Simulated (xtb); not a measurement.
**[AlBr2F2]− (SMILES [F][Al-]([F])([Br])[Br]) at GFN0-xTB**

Aim: the vertical singlet–triplet gap of [AlBr2F2]− at GFN0-xTB, from 2 runs. 

Program for the calculation: xtb 6.7.1.

2 further runs of the same task are left out: 2 set aside as unsound or not needed.

## 1. The system as given

The species is [AlBr2F2]− (5 atoms), meant as a singlet with charge -1. SMILES: `[F][Al-]([F])([Br])[Br]`. Geometry: a GFN2-xTB relaxation, a rough one for these elements and not checked as a minimum.

Bond lengths: F1–Al2 1.677 Å, Al2–F3 1.677 Å, Al2–Br4 2.307 Å, Al2–Br5 2.307 Å. Angles: F1–Al2–F3 110.9°, F1–Al2–Br4 109.0°, F1–Al2–Br5 109.0°, F3–Al2–Br4 108.9°, F3–Al2–Br5 108.9°, Br4–Al2–Br5 110.1°.

## 2. Energy and forces at GFN0-xTB

Contents of xcontrol:

```
$chrg -1
$spin 0
$end
```

Contents of coord:

```
$coord angs
     0.0964900    -0.1657700     1.7553000  F
     0.0917800    -0.0850200     0.0802600  Al
     1.2616600    -1.0944100    -0.5717100  F
    -1.9797300    -0.7406000    -0.6962200  Br
     0.5298000     2.0858000    -0.5676300  Br
$end
```

On the command line:

```console
$ xtb coord --input xcontrol --gfn 0 --grad -P 1 > xtb.out
```

The program printed, cut to the lines that bear on the results:

```text
* xtb version 6.7.1
[...]
          :  # basis functions                  38          :
[...]
          :  # electrons                        32          :
[...]
 Zeroth order Hamiltonian       ...        0 min,  0.000 sec ( 13.172%)
[...]
         ::                     SUMMARY                     ::
         :::::::::::::::::::::::::::::::::::::::::::::::::::::
         :: total energy             -18.020488476666 Eh    ::
         :: gradient norm              0.020111343519 Eh/a0 ::
         :: HOMO-LUMO gap              7.985215186560 eV    ::
         ::.................................................::
         :: H0 energy                -16.745275158602 Eh    ::
         :: repulsion energy           0.040898085941 Eh    ::
         :: electrostat energy        -1.314610647522 Eh    ::
         :: -> Gsolv                   0.000000000000 Eh    ::
         ::    -> Gsasa                0.000000000000 Eh    ::
         ::    -> Gshift               0.000000000000 Eh    ::
         :: dispersion energy         -0.001500756482 Eh    ::
         :: short-range corr.          0.000000000000 Eh    ::
         :: add. restraining           0.000000000000 Eh    ::
         :: total charge              -1.000000000000 e     ::
         :::::::::::::::::::::::::::::::::::::::::::::::::::::
[...]
        16        2.0000           -0.4177758             -11.3683 (HOMO)
        17                         -0.1243246              -3.3830 (LUMO)
[...]
     #   Z          covCN         q      C6AA      α(0)
     1   9 F        0.672    -0.295    12.325     4.046
     2  13 Al       2.925     0.375   137.218    22.813
     3   9 F        0.672    -0.295    12.325     4.046
     4  35 Br       0.795    -0.393   191.314    22.315
     5  35 Br       0.795    -0.393   191.315    22.315
[...]
     #   Z sym  total        # sym  WBO       # sym  WBO       # sym  WBO
 ---------------------------------------------------------------------------
     1   9 F    0.831 --     2 Al   0.795
     2  13 Al   3.387 --     5 Br   0.899     4 Br   0.899     1 F    0.795
                             3 F    0.795
     3   9 F    0.831 --     2 Al   0.795
     4  35 Br   0.955 --     2 Al   0.899
     5  35 Br   0.955 --     2 Al   0.899
 ---------------------------------------------------------------------------
[...]
          | TOTAL ENERGY              -18.020488476666 Eh   |
          | GRADIENT NORM               0.020111343519 Eh/α |
          | HOMO-LUMO GAP               7.985215186560 eV   |
           -------------------------------------------------
[...]
```

Standard error:

```text
normal termination of xtb
```

Run time: 0.043 s. Hardware: 1 thread of Intel Xeon Platinum 8259CL at 2.50GHz (Skylake/Cascade Lake), shared host.

## 3. The triplet, same level

Contents of mol.xyz:

```xyz
5

F      0.09649    -0.16577     1.75530
Al     0.09178    -0.08502     0.08026
F      1.26166    -1.09441    -0.57171
Br    -1.97973    -0.74060    -0.69622
Br     0.52980     2.08580    -0.56763
```

On the command line:

```console
$ xtb mol.xyz --grad --chrg -1 --uhf 2 --gfn 0 > run.log 2> xtb.err
```

The program printed, cut to the lines that bear on the results:

```text
* xtb version 6.7.1
[...]
          :  # basis functions                  38          :
[...]
          :  # electrons                        32          :
[...]
 Zeroth order Hamiltonian       ...        0 min,  0.000 sec ( 13.810%)
[...]
         ::                     SUMMARY                     ::
         :::::::::::::::::::::::::::::::::::::::::::::::::::::
         :: total energy             -17.727165254414 Eh    ::
         :: gradient norm              0.111318790639 Eh/a0 ::
         :: HOMO-LUMO gap              0.322935470965 eV    ::
         ::.................................................::
         :: H0 energy                -16.451951936350 Eh    ::
         :: repulsion energy           0.040898085941 Eh    ::
         :: electrostat energy        -1.314610647522 Eh    ::
         :: -> Gsolv                   0.000000000000 Eh    ::
         ::    -> Gsasa                0.000000000000 Eh    ::
         ::    -> Gshift               0.000000000000 Eh    ::
         :: dispersion energy         -0.001500756482 Eh    ::
         :: short-range corr.          0.000000000000 Eh    ::
         :: add. restraining           0.000000000000 Eh    ::
         :: total charge              -1.000000000000 e     ::
         :::::::::::::::::::::::::::::::::::::::::::::::::::::
[...]
        17        0.9980           -0.1243246              -3.3830 (HOMO)
        18        0.0019           -0.1124569              -3.0601 (LUMO)
[...]
     #   Z          covCN         q      C6AA      α(0)
     1   9 F        0.672    -0.295    12.325     4.046
     2  13 Al       2.925     0.375   137.218    22.813
     3   9 F        0.672    -0.295    12.325     4.046
     4  35 Br       0.795    -0.393   191.314    22.315
     5  35 Br       0.795    -0.393   191.315    22.315
[...]
          | TOTAL ENERGY              -17.727165254414 Eh   |
          | GRADIENT NORM               0.111318790639 Eh/α |
          | HOMO-LUMO GAP               0.322935470965 eV   |
           -------------------------------------------------
[...]
```

Standard error:

```text
normal termination of xtb
```

Run time: 0.042 s. Hardware: 1 thread of Intel Xeon Platinum 8259CL at 2.50GHz (Skylake/Cascade Lake), shared host.

## 4. What came out

Level: GFN0-xTB.

```
                                        quantity         value
                           singlet: total energy  -18.02049 Eh
                            singlet: HOMO energy     -11.37 eV
                            singlet: LUMO energy      -3.38 eV
                          singlet: HOMO–LUMO gap       7.99 eV
                      singlet: dispersion energy  -3.94 kJ/mol
               singlet: largest force on an atom    0.767 eV/Å
         singlet: mean polarisability (D4 model)    75.5 bohr³
                           triplet: total energy  -17.72717 Eh
            triplet: HOMO energy (partly filled)      -3.38 eV
                            triplet: LUMO energy      -3.06 eV
                      triplet: dispersion energy  -3.94 kJ/mol
               triplet: largest force on an atom    2.875 eV/Å
         triplet: mean polarisability (D4 model)    75.5 bohr³
vertical energy of the triplet above the singlet      7.982 eV
```

The method runs without spin polarisation, so open shells lack the exchange term that lowers high spin: such gaps come out too high and can have the wrong sign. The largest force (singlet) is 0.77 eV/Å: the shape isn't a stationary point for this species at this level. At this shape the triplet lies 7.98 eV (770 kJ/mol) above the singlet. For an anion a state so high probably lies above electron detachment.
